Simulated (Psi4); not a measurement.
# GeH2ClO (SMILES [O][GeH2][Cl]) at U-wB97M-V/def2-SVPD

What is the vertical ionisation energy of GeH2ClO at U-wB97M-V/def2-SVPD? 

The results are computed with Psi4 1.11.

2 further runs of the same task are left out: 2 set aside as unsound or not needed.

## 1. Starting point

The species is GeH2ClO (5 atoms), meant as a doublet with charge 0. SMILES: `[O][GeH2][Cl]`. Geometry: relaxed at PBE0-D4/def2-TZVP.

Bond lengths: O1–Ge2 1.781 Å, Ge2–Cl3 2.144 Å, Ge2–H4 1.531 Å, Ge2–H5 1.531 Å. Angles: O1–Ge2–Cl3 110.8°, O1–Ge2–H4 106.5°, O1–Ge2–H5 106.5°, Cl3–Ge2–H4 108.2°, Cl3–Ge2–H5 108.2°, H4–Ge2–H5 116.7°.

## 2. A single-point energy at U-wB97M-V/def2-SVPD

clgeh2o.xyz

```xyz
5
ClGeH2O
O     -0.272400    -0.591800     1.625500
Ge     0.123700    -0.081200    -0.034500
Cl    -1.347100     1.290100    -0.778900
H      0.081000    -1.343800    -0.899000
H      1.464600     0.653000     0.045400
```

clgeh2o_ase.py

```python
import numpy as np
from ase.calculators.psi4 import Psi4
from ase.io import read

mol = read('clgeh2o.xyz')
calc = Psi4(atoms=mol, method='wb97m-v', basis='def2-SVPD', memory='2200MB', num_threads=1, charge=0, multiplicity=2, label='psi4-calc', reference='uks')
calc.psi4.set_options({'puream': True, 'e_convergence': 1e-09, 'd_convergence': 1e-08, 'scf_type': 'pk', 'dft_radial_points': 99, 'dft_spherical_points': 590, 'maxiter': 100})
mol.calc = calc

print(f'energy: {mol.get_potential_energy():.6f} eV')
```

The run is started by

```bash
$ python clgeh2o_ase.py
```

psi4-calc.dat:

```text
[...]
  Running in c1 symmetry.
[...]
  Nuclear repulsion =  264.047620248749411
[...]
  Multiplicity = 2
[...]
  Nalpha       = 30
  Nbeta        = 29
[...]
    Number of basis functions: 104
[...]
   @UKS iter   1: -2611.53046983337799   -2.28115e+00   2.30798e-02 ADIIS/DIIS
[...]
   @UKS iter  16: -2612.98702292106145   -5.45697e-12   4.68017e-09 DIIS
[...]
   @S^2 Observed:                7.544248752E-01
[...]
    Orbital Energies [Eh]
    ---------------------
    Alpha Occupied:
       1A   -399.373085     2A   -101.857293     3A    -50.118372
       4A    -44.537662     5A    -44.537250     6A    -44.536713
       7A    -19.423697     8A     -9.655621     9A     -7.365675
      10A     -7.359575    11A     -7.359292    12A     -6.467926
      13A     -4.606684    14A     -4.605082    15A     -4.602374
      16A     -1.405624    17A     -1.401585    18A     -1.398506
      19A     -1.396789    20A     -1.396687    21A     -1.105201
      22A     -0.951039    23A     -0.685049    24A     -0.555640
      25A     -0.519080    26A     -0.515959    27A     -0.481227
      28A     -0.452780    29A     -0.433152    30A     -0.422522
    Alpha Virtual:
[...]
  @UKS Final Energy: -2612.98702292106145
   => Energetics <=
    Nuclear Repulsion Energy =            264.0476202487494106
    One-Electron Energy =               -4159.0793266572900393
    Two-Electron Energy =                1373.2578340346326513
    DFT Exchange-Correlation Energy =     -91.4577427075259521
    Empirical Dispersion Energy =           0.0000000000000000
    VV10 Nonlocal Energy =                  0.2445921603726181
    Total Energy =                      -2612.9870229210614525
[...]
 Multipole Moments:
 ------------------------------------------------------------------------------------
     Multipole            Electronic (a.u.)      Nuclear  (a.u.)        Total (a.u.)
 ------------------------------------------------------------------------------------
 L = 1.  Multiply by 2.5417464519 to convert [e a0] to [Debye]
 Dipole X            :          1.8917032           -1.1800896            0.7116136
 Dipole Y            :         -1.1004948            0.8482108           -0.2522840
 Dipole Z            :         -0.4453614           -0.0640067           -0.5093681
 Magnitude           :                                                    0.9107673
[...]
```

The script printed:

```text
energy: -71102.998557 eV
```

Run time: 2.9 min. Hardware: 1 thread of Intel Xeon Platinum 8259CL at 2.50GHz (Skylake/Cascade Lake), shared host; peak memory 1.2 GiB.

## 3. The singlet cation

clgeh2o.py

```python
import psi4

psi4.set_memory(2200000000)
psi4.set_num_threads(1)
psi4.set_output_file('run.log', False)

molecule = psi4.geometry("""
1 1
O     -0.272400    -0.591800     1.625500
Ge     0.123700    -0.081200    -0.034500
Cl    -1.347100     1.290100    -0.778900
H      0.081000    -1.343800    -0.899000
H      1.464600     0.653000     0.045400
symmetry c1
""")

psi4.set_options(dict(puream=True, e_convergence=1e-09, d_convergence=1e-08, scf_type='pk', dft_radial_points=99, dft_spherical_points=590))

energy_value = psi4.energy("wb97m-v/def2-SVPD", molecule=molecule)
print(f'wb97m-v/def2-SVPD energy: {energy_value:.10f} Eh')
for k, v in sorted(psi4.core.scalar_variables().items()):
    print(f'{k:45s} {v:18.10f}')
```

The run is started by

```bash
$ python clgeh2o.py
```

run.log:

```text
[...]
  Running in c1 symmetry.
[...]
  Nuclear repulsion =  264.047620248749411
[...]
  Multiplicity = 1
[...]
  Nalpha       = 29
  Nbeta        = 29
[...]
    Number of basis functions: 104
[...]
   @RKS iter   1: -2611.06283538462867   -1.81351e+00   2.31493e-02 ADIIS/DIIS
[...]
   @RKS iter  16: -2612.50938068976666   -3.18323e-12   4.08409e-09 DIIS
[...]
    Orbital Energies [Eh]
    ---------------------
    Doubly Occupied:
       1A   -399.632625     2A   -102.101294     3A    -50.377998
       4A    -44.797276     5A    -44.796739     6A    -44.796650
       7A    -19.724728     8A     -9.897138     9A     -7.606895
      10A     -7.602742    11A     -7.599726    12A     -6.726474
      13A     -4.864096    14A     -4.863279    15A     -4.862284
      16A     -1.663652    17A     -1.658540    18A     -1.657372
      19A     -1.655815    20A     -1.655232    21A     -1.351691
      22A     -1.180789    23A     -0.931789    24A     -0.770951
      25A     -0.761211    26A     -0.758355    27A     -0.696915
      28A     -0.656398    29A     -0.646529
[...]
  @RKS Final Energy: -2612.50938068976666
   => Energetics <=
    Nuclear Repulsion Energy =            264.0476202487494106
    One-Electron Energy =               -4144.0177285178615421
    Two-Electron Energy =                1358.4591943448394886
    DFT Exchange-Correlation Energy =     -91.2401256004161638
    Empirical Dispersion Energy =           0.0000000000000000
    VV10 Nonlocal Energy =                  0.2416588349228668
    Total Energy =                      -2612.5093806897662034
[...]
 Multipole Moments:
 ------------------------------------------------------------------------------------
     Multipole            Electronic (a.u.)      Nuclear  (a.u.)        Total (a.u.)
 ------------------------------------------------------------------------------------
 L = 1.  Multiply by 2.5417464519 to convert [e a0] to [Debye]
 Dipole X            :          2.2038569           -1.1800896            1.0237673
 Dipole Y            :         -1.3770713            0.8482108           -0.5288605
 Dipole Z            :         -0.3176859           -0.0640067           -0.3816926
 Magnitude           :                                                    1.2138708
[...]
```

Standard output:

```text
wb97m-v/def2-SVPD energy: -2612.5093806898 Eh
CURRENT ENERGY                                  -2612.5093806898
CURRENT REFERENCE ENERGY                        -2612.5093806898
DD SOLVATION ENERGY                                 0.0000000000
DFT FUNCTIONAL TOTAL ENERGY                     -2612.5093806898
DFT TOTAL ENERGY                                -2612.5093806898
DFT VV10 ENERGY                                     0.2416588349
DFT XC ENERGY                                     -91.2401256004
GRID ELECTRONS ALPHA                               28.9999998178
GRID ELECTRONS BETA                                28.9999998178
GRID ELECTRONS TOTAL                               57.9999996356
NUCLEAR REPULSION ENERGY                          264.0476202487
ONE-ELECTRON ENERGY                             -4144.0177285179
PCM POLARIZATION ENERGY                             0.0000000000
PE ENERGY                                           0.0000000000
SCF ITERATION ENERGY                            -2612.5093806898
SCF ITERATIONS                                     16.0000000000
SCF TOTAL ENERGY                                -2612.5093806898
TWO-ELECTRON ENERGY                              1358.4591943448
XC GRID RADIAL POINTS                              99.0000000000
XC GRID SPHERICAL POINTS                          590.0000000000
XC GRID TOTAL POINTS                           280295.0000000000
```

Wall time 2.6 min (1 thread of Intel Xeon Platinum 8259CL at 2.50GHz (Skylake/Cascade Lake), shared host); peak memory 1.2 GiB.

## 4. Outcome

At U-wB97M-V/def2-SVPD:

| quantity | value |
| --- | --- |
| doublet GeH2ClO: total energy | -2612.98702 Eh |
| doublet GeH2ClO: dipole moment | 2.31 D |
| doublet GeH2ClO: HOMO energy (highest over α and β) | -11.50 eV |
| doublet GeH2ClO: LUMO energy (lowest over α and β) | -2.61 eV |
| doublet GeH2ClO: ⟨S²⟩ | 0.754 |
| singlet cation: total energy | -2612.50938 Eh |
| singlet cation: HOMO energy | -17.59 eV |
| singlet cation: LUMO energy | -12.38 eV |
| singlet cation: HOMO–LUMO gap | 5.22 eV |
| vertical ionisation energy (to the singlet cation) | 12.997 eV |

**Reading.** The vertical ionisation energy comes to 13.00 eV (1254 kJ/mol). Only the singlet of the ionised species was computed; a triplet could lie lower.
